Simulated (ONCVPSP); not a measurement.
# Phosphorus: generating and testing an ONCV potential

Aim: build the potential from the settings below, then test how well it stands in for the atom: other configurations, scattering, ghost states and the plane-wave cutoff that it needs.

The numbers are computed with ONCVPSP 4.0.1 (PBE, scalar-relativistic, spin-unpolarised reference atom).

## Step 1: Settings

The settings as typed:

| Item | Value |
| --- | --- |
| element | phosphorus (P, Z = 15) |
| type | optimised norm-conserving Vanderbilt (ONCV) |
| frozen core | [Ne] |
| valence charge | 5 |
| reference configuration | 3s2 3p3 |
| partial waves | 3s: rc 1.15 bohr, ncon 3, nbas 7, qcut 6.9 1/bohr, 2 projectors, debl 3.6 Ha; 3p: rc 1.40 bohr, ncon 5, nbas 10, qcut 5.3 1/bohr, 1 projector; d scattering state at 0.41 Ha: rc 1.10 bohr, ncon 3, nbas 7, qcut 9.6 1/bohr, 1 projector |
| local potential | polynomial inside 1.10 bohr (lpopt 5, dvloc0 3 Ha) |
| core correction | Teter function, fcfact 1.75, rcfact 1.8 |

The outer shells as boxes (Hund's rule for the drawing; the calculation is spin-unpolarised):

```
[Ne] core
3s [↑↓]
3p [↑ ][↑ ][↑ ]
```

The nodes and maxima of the atom's own shells, from an earlier all-electron run, set the scale for the radii.

All-electron outer shells of the reference configuration (PBE, scalar-relativistic, ld1.x):

| shell | level (eV) | outermost node (bohr) | outermost maximum (bohr) |
| --- | --- | --- | --- |
| 2s | -173.99 | 0.14 | 0.42 |
| 2p | -124.49 | – | 0.36 |
| 3s | -13.97 | 0.65 | 1.58 |
| 3p | -5.51 | 0.64 | 1.83 |

## Step 2: Generating the potential

The input, P.dat:

```
# ATOM AND REFERENCE CONFIGURATION
# atsym  z   nc   nv     iexc    psfile
  P 15.00    3    2        4      upf
#
#   n    l    f
    1    0    2.00
    2    0    2.00
    2    1    6.00
    3    0    2.00
    3    1    3.00
#
# PSEUDOPOTENTIAL AND OPTIMIZATION
# lmax
    2
#
#   l,   rc,      ep,       ncon, nbas, qcut
    0    1.15    0.00    3    7    6.90
    1    1.40    0.00    5   10    5.30
    2    1.10    0.41    3    7    9.60
#
# LOCAL POTENTIAL
# lloc, lpopt,  rc(5),   dvloc0
    4    5    1.10    3.00
#
# VANDERBILT-KLEINMAN-BYLANDER PROJECTORs
# l, nproj, debl
    0    2    3.60
    1    1    2.10
    2    1    2.30
#
# MODEL CORE CHARGE
# icmod, fcfact, rcfact
    3    1.75    1.80
#
# LOG DERIVATIVE ANALYSIS
# epsh1, epsh2, depsh
   -2.00    5.00    0.02
#
# OUTPUT GRID
# rlmax, drl
    6.00    0.01
#
# TEST CONFIGURATIONS
# ncnf
    4
# nvcnf
#   n    l    f
    2
    3    0    2.00
    3    1    2.00
#
    2
    3    0    2.00
    3    1    1.00
#
    2
    3    0    2.00
    3    1    0.00
#
    2
    3    0    0.00
    3    1    5.00
#
```

On the command line:

```bash
$ oncvpsp.x < P.dat > P.out
```

The output, P.out (without the consistency checks and plot data):

```text
ONCVPSP  (Optimized Norm-Conservinng Vanderbilt PSeudopotential)
scalar-relativistic version 4.0.1

#   n    l    f        energy (Ha)
    1    0    2.00    -7.6591891E+01
    2    0    2.00    -6.3940627E+00
    2    1    6.00    -4.5750485E+00
    3    0    2.00    -5.1336413E-01
    3    1    3.00    -2.0237180E-01

Reference configufation results
  iterations    26
  all-electron total energy (Ha)   -3.41902143D+02

Begin loop to  construct optimized pseudo wave functions
and semi-local pseudopoentials for all angular momenta

   Wellstate for l =  0  n =  5
     eigenvalue =   3.0866
     asymptotic potential =   3.5866
     half-point radius =  2.9703

Calculating optimized projector #   1

 for l=   0

    Fraction of norm inside rc  0.126262
    Optimizing pswf for qcut=   6.91 a_B^-1,  ecut=  23.85 Ha
    Residual kinetic energy error=  7.36D-04 Ha

    Energy error per electron        Cutoff
         Ha          eV             Ha
         0.01000     0.27211        7.45
         0.00100     0.02721       22.68
         0.00010     0.00272       95.56
         0.00001     0.00027      198.06

Calculating optimized projector #   2

 for l=   0

    Fraction of norm inside rc  0.073902
    Optimizing pswf for qcut=   6.91 a_B^-1,  ecut=  23.85 Ha
    Residual kinetic energy error=  1.73D-03 Ha

    Energy error per electron        Cutoff
         Ha          eV             Ha
         0.01000     0.27211       14.32
         0.00100     0.02721       30.82
         0.00010     0.00272      166.63
         0.00001     0.00027      196.08

Calculating optimized projector #   1

 for l=   1

    Fraction of norm inside rc  0.152289
    Optimizing pswf for qcut=   5.31 a_B^-1,  ecut=  14.11 Ha
    Residual kinetic energy error=  8.56D-04 Ha

    Energy error per electron        Cutoff
         Ha          eV             Ha
         0.01000     0.27211        3.02
         0.00100     0.02721        5.96
         0.00010     0.00272      148.54
         0.00001     0.00027      174.64

   Wellstate for l =  2  n =  3
     eigenvalue =   0.4100
     asymptotic potential =   0.9100
     half-point radius =  3.3176

Calculating optimized projector #   1

 for l=   2

    Fraction of norm inside rc  0.073199
    Optimizing pswf for qcut=   9.59 a_B^-1,  ecut=  45.99 Ha
    Residual kinetic energy error=  1.83D-05 Ha

    Energy error per electron        Cutoff
         Ha          eV             Ha
         0.01000     0.27211       18.71
         0.00100     0.02721       30.68
         0.00010     0.00272       39.80
         0.00001     0.00027       58.52

Construct Vanderbilt / Kleinmman-Bylander projectors

B matrix Hermiticity error, ll=   0
   1   2   -1.7058E-04

  Orthonormal projector coefficients -1.0852E+01  4.5936E+00

Model core correction analysis
  based on d2Exc/dn_idn_j

d2excae - all-electron derivatives

   -3.600912D-02   -2.855045D-02
   -2.855124D-02   -2.687748D-02

d2excps - pseudofunction derivatives with no core correction

   -3.850845D-02   -2.979313D-02
   -2.979504D-02   -2.764481D-02

rms 2nd derivative error    1.575337E-03

rmatch, rhocmatch    1.0471    1.1521

Teter function model core charge with specified parameters

d2excps - pseudofunction derivatives with core correction

   -3.306000D-02   -2.685075D-02
   -2.685126D-02   -2.585849D-02

rms 2nd derivative error    1.969426E-03

Pseudoatom total energy   -6.473616

Diagnostic tests using Vanderbilt-Kleinman-Bylander pseudopotentials
  1 or more projectors used as specified by nproj input data

   l    rcore       rmatch      e in        delta e   norm test  slope test

   0   1.1522615   1.1872467  -0.5133641  -0.0000731   0.9999271   1.0002179
run_diag: lschvkbbe ERROR   2   1   0  60  3.08663587E+00  2.72797228E+00
   0   1.1522615   1.1872467   3.0866359  -0.3586636   0.0930267   0.1183629

   1   1.4037327   1.4463531  -0.2023718   0.0000038   1.0000108   1.0000030

   2   1.1050074   1.1385578   0.4100000  -0.0000971   1.0000051   1.0000051

 Testing for bound ghosts
   n   l    E NL Schr. Eq   E Basis Diag.   E Cutoff

       0                       -6.717804    195.07  WARNING - GHOST(-)
   1   0       -0.513437       -0.446574    195.07

   2   1       -0.202368       -0.151553    199.21

 Testing for highly-localized positive-energy ghosts
       l    <radius>/rc     E Basis Diag.   E Cutoff

Test configuration 0

   n   l     f        eae           eps        diff
   1   0  2.0000  -76.59189075
   2   0  2.0000   -6.39406272
   2   1  6.0000   -4.57504848
   3   0  2.0000   -0.51336413   -0.51343727   -7.31D-05
   3   1  3.0000   -0.20237180   -0.20236800    3.80D-06

    Total energies and differences
      AE_ref= -3.41902143D+02  AE_tst= -3.41902143D+02  dif=  0.00D+00
      PS_ref= -6.47361610D+00  PS_tst= -6.47361610D+00  dif=  1.07D-14
      PSP excitation error= -1.07D-14

Test configuration 1

   n   l     f        eae           eps        diff
   1   0  2.0000  -76.99054902
   2   0  2.0000   -6.78485345
   2   1  6.0000   -4.96658816
   3   0  2.0000   -0.85579034   -0.85587419   -8.39D-05
   3   1  2.0000   -0.52239719   -0.52237110    2.61D-05

    Total energies and differences
      AE_ref= -3.41902143D+02  AE_tst= -3.41544589D+02  dif=  3.58D-01
      PS_ref= -6.47361610D+00  PS_tst= -6.11607986D+00  dif=  3.58D-01
      PSP excitation error=  1.75D-05

Test configuration 2

   n   l     f        eae           eps        diff
   1   0  2.0000  -77.48150135
   2   0  2.0000   -7.25895834
   2   1  6.0000   -5.44219278
   3   0  2.0000   -1.24787342   -1.24883168   -9.58D-04
   3   1  1.0000   -0.89209700   -0.89292354   -8.27D-04

    Total energies and differences
      AE_ref= -3.41902143D+02  AE_tst= -3.40840950D+02  dif=  1.06D+00
      PS_ref= -6.47361610D+00  PS_tst= -5.41213715D+00  dif=  1.06D+00
      PSP excitation error= -2.86D-04

Test configuration 3

   n   l     f        eae           eps        diff
   1   0  2.0000  -78.05541584
   2   0  2.0000   -7.80532563
   2   1  6.0000   -5.99094681
   3   0  2.0000   -1.67625132   -1.68072025   -4.47D-03

    Total energies and differences
      AE_ref= -3.41902143D+02  AE_tst= -3.39748055D+02  dif=  2.15D+00
      PS_ref= -6.47361610D+00  PS_tst= -4.31683694D+00  dif=  2.16D+00
      PSP excitation error= -2.69D-03

Test configuration 4

   n   l     f        eae           eps        diff
   1   0  2.0000  -76.70440325
   2   0  2.0000   -6.50373138
   2   1  6.0000   -4.68380435
   3   1  5.0000   -0.24225487   -0.24222649    2.84D-05

    Total energies and differences
      AE_ref= -3.41902143D+02  AE_tst= -3.41270039D+02  dif=  6.32D-01
      PS_ref= -6.47361610D+00  PS_tst= -5.84098304D+00  dif=  6.33D-01
      PSP excitation error= -5.29D-04
```

Wall time 2.5 s (1 thread of AMD EPYC 9R45, shared host).

Partial waves on a coarse radial grid (AE all-electron, PS pseudo):

| r (bohr) | 3s AE | 3s PS | 3p AE | 3p PS |
| --- | --- | --- | --- | --- |
| 0.070 | 0.1846 | 0.0304 | -0.0793 | 0.0033 |
| 0.140 | -0.0060 | 0.0604 | -0.1937 | 0.0125 |
| 0.210 | -0.2112 | 0.0896 | -0.2698 | 0.0260 |
| 0.280 | -0.3365 | 0.1177 | -0.2965 | 0.0440 |
| 0.350 | -0.3750 | 0.1450 | -0.2814 | 0.0677 |
| 0.420 | -0.3442 | 0.1722 | -0.2358 | 0.0972 |
| 0.490 | -0.2665 | 0.2008 | -0.1705 | 0.1306 |
| 0.560 | -0.1611 | 0.2325 | -0.0940 | 0.1656 |
| 0.630 | -0.0423 | 0.2683 | -0.0123 | 0.2019 |
| 0.700 | 0.0794 | 0.3089 | 0.0699 | 0.2412 |
| 0.770 | 0.1972 | 0.3540 | 0.1498 | 0.2834 |
| 0.840 | 0.3067 | 0.4031 | 0.2253 | 0.3261 |
| 0.910 | 0.4054 | 0.4560 | 0.2953 | 0.3660 |
| 0.980 | 0.4920 | 0.5124 | 0.3590 | 0.4026 |
| 1.050 | 0.5663 | 0.5711 | 0.4164 | 0.4383 |
| 1.120 | 0.6287 | 0.6289 | 0.4674 | 0.4756 |
| 1.190 | 0.6799 | 0.6799 | 0.5123 | 0.5143 |
| 1.260 | 0.7204 | 0.7204 | 0.5511 | 0.5514 |
| 1.330 | 0.7511 | 0.7511 | 0.5842 | 0.5842 |
| 1.400 | 0.7726 | 0.7726 | 0.6115 | 0.6115 |
| 1.470 | 0.7860 | 0.7860 | 0.6337 | 0.6337 |
| 1.540 | 0.7923 | 0.7923 | 0.6511 | 0.6511 |
| 1.610 | 0.7924 | 0.7924 | 0.6641 | 0.6640 |
| 1.680 | 0.7871 | 0.7871 | 0.6730 | 0.6730 |
| 1.750 | 0.7772 | 0.7772 | 0.6783 | 0.6783 |
| 1.820 | 0.7635 | 0.7635 | 0.6804 | 0.6804 |

Densities times 4π (e/bohr³); a dash where the program caps the true core:

| r (bohr) | pseudo valence | true core | model core |
| --- | --- | --- | --- |
| 0.070 | 0.3848 | – | 2.007 |
| 0.210 | 0.4103 | – | 1.939 |
| 0.350 | 0.4555 | – | 1.807 |
| 0.490 | 0.5491 | – | 1.626 |
| 0.630 | 0.671 | – | 1.411 |
| 0.770 | 0.829 | – | 1.179 |
| 0.910 | 0.9876 | 3.082 | 0.9479 |
| 1.050 | 1.114 | 1.129 | 0.7318 |
| 1.190 | 1.213 | 0.4153 | 0.5412 |
| 1.330 | 1.217 | 0.1536 | 0.3824 |
| 1.470 | 1.129 | 0.05732 | 0.2571 |
| 1.610 | 0.9948 | 0.02145 | 0.1637 |
| 1.750 | 0.8452 | 0.008081 | 0.09803 |

## Step 3: The configuration tests of the same run

Energies count from the reference configuration 3s2 3p3; the error is all-electron less pseudo.

```csv
valence configuration,charge,ΔE all-electron (eV),error AE − PS (meV)
3s2 3p2,+1,9.730,+0.5
3s2 3p1,+2,28.877,-7.8
3s2 3p0,+3,58.616,-73
3s0 3p5,0,17.200,-14
```

## Step 4: Does it scatter like the atom?

Taken from the files of the generation run. The phase is arctan(r·R′/R) of the radial function R, unwrapped, with energies in Ha. A pole is an energy at which the radial function vanishes at the test radius. The pseudo phase is shifted by a multiple of π to meet the all-electron one at the reference energy. Levels narrower than the energy grid can be missing from the poles. The last column is the largest difference on the grid between −0.5 and +0.5 Ha.

```tsv
channel	radius (bohr)	reference (Ha)	poles AE	poles PS	window around the reference with phases within 0.05 rad (Ha)	largest difference near zero (rad)
s	1.17	-0.51	none	none	the whole range	0.001
p	1.42	-0.20	4.02	2.73	below 1.5	0.013
d	1.12	0.41	none	none	the whole range	0.001
```

Phases (rad) along the scan:

| E (Ha) | p AE | p PS | d AE | d PS |
| --- | --- | --- | --- | --- |
| -1.98 | 0.969 | 0.936 | 0.952 | 0.954 |
| -1.62 | 0.859 | 0.830 | 0.890 | 0.891 |
| -1.26 | 0.701 | 0.677 | 0.811 | 0.812 |
| -0.90 | 0.469 | 0.453 | 0.711 | 0.712 |
| -0.54 | 0.139 | 0.134 | 0.582 | 0.583 |
| -0.18 | -0.259 | -0.259 | 0.416 | 0.416 |
| 0.18 | -0.623 | -0.630 | 0.206 | 0.205 |
| 0.54 | -0.891 | -0.910 | -0.043 | -0.043 |
| 0.90 | -1.073 | -1.104 | -0.308 | -0.307 |
| 1.26 | -1.199 | -1.242 | -0.555 | -0.553 |
| 1.62 | -1.289 | -1.344 | -0.762 | -0.759 |
| 1.98 | -1.357 | -1.426 | -0.926 | -0.923 |
| 2.34 | -1.411 | -1.497 | -1.054 | -1.049 |
| 2.70 | -1.454 | -1.565 | -1.153 | -1.148 |
| 3.06 | -1.491 | -1.636 | -1.233 | -1.226 |
| 3.42 | -1.524 | -1.722 | -1.297 | -1.290 |
| 3.78 | -1.553 | -1.845 | -1.350 | -1.342 |
| 4.14 | -1.580 | -2.066 | -1.395 | -1.385 |
| 4.50 | -1.606 | -2.573 | -1.434 | -1.423 |
| 4.86 | -1.632 | -3.491 | -1.468 | -1.456 |

## Step 5: Convergence and ghost test

Read off the output, the cutoffs (Ha) at which the residual kinetic energy of the hardest occupied pseudo-wave falls to 1 and 0.1 mHa per electron: 23 Ha and 149 Ha.

The program's own ghost test: GHOST(-) flagged for s at -182.8 eV; no localised positive-energy state flagged.

Cutoff (Ha) at which the first wave of each channel reaches a given error (Ha per electron):

| error | s | p | d |
| --- | --- | --- | --- |
| 1.0e-02 | 7.4 | 3.0 | 18.7 |
| 3.2e-03 | 18.1 | 3.9 | 25.1 |
| 1.0e-03 | 22.7 | 6.0 | 30.7 |
| 3.2e-04 | 40.8 | 70.7 | 35.6 |
| 1.0e-04 | 95.6 | 148.5 | 39.8 |
| 3.2e-05 | 132.4 | 164.5 | 44.0 |
| 1.0e-05 | 198.1 | 174.6 | 58.5 |

## Step 6: Summary of results

| quantity | value |
| --- | --- |
| cutoffs for 1 and 0.1 mHa per electron, occupied waves | 23 Ha and 149 Ha |
| bound ghosts | s at -182.80 eV |
| GHOST(+) flags | none at low energy |
| largest test error (AE − PS) | -73 meV, for 3s2 3p0 |
| largest phase difference near zero energy, channels read | 0.013 rad |
| rms error of d²Exc/dn², without and with the model core | 1.58 and 1.97 mHa |

What this shows: A bound ghost (s) makes it unfit for use: electrons can fall into a state that the atom doesn't have. Close by lies the frozen 2s level (-174.0 eV). The worst unpolarised test, 3s2 3p0, is off by 73 meV on 58.6 eV; by total energies transferability rates as fair. That test lies far up in energy; among those under 40 eV, nearer to bonding, the largest error is 14 meV. It counts as of middling hardness, with 23 Ha needed at the looser tolerance. The tighter tolerance needs 149 Ha, and converged work needs a cutoff nearer that. At the looser tolerance the 3s wave is the slowest; 3p needs 6 Ha. That counts occupied waves only; other projectors can need more. Near zero energy the phases of the channels with partial waves agree within 0.013 rad. All of this concerns the isolated atom, not yet a solid.
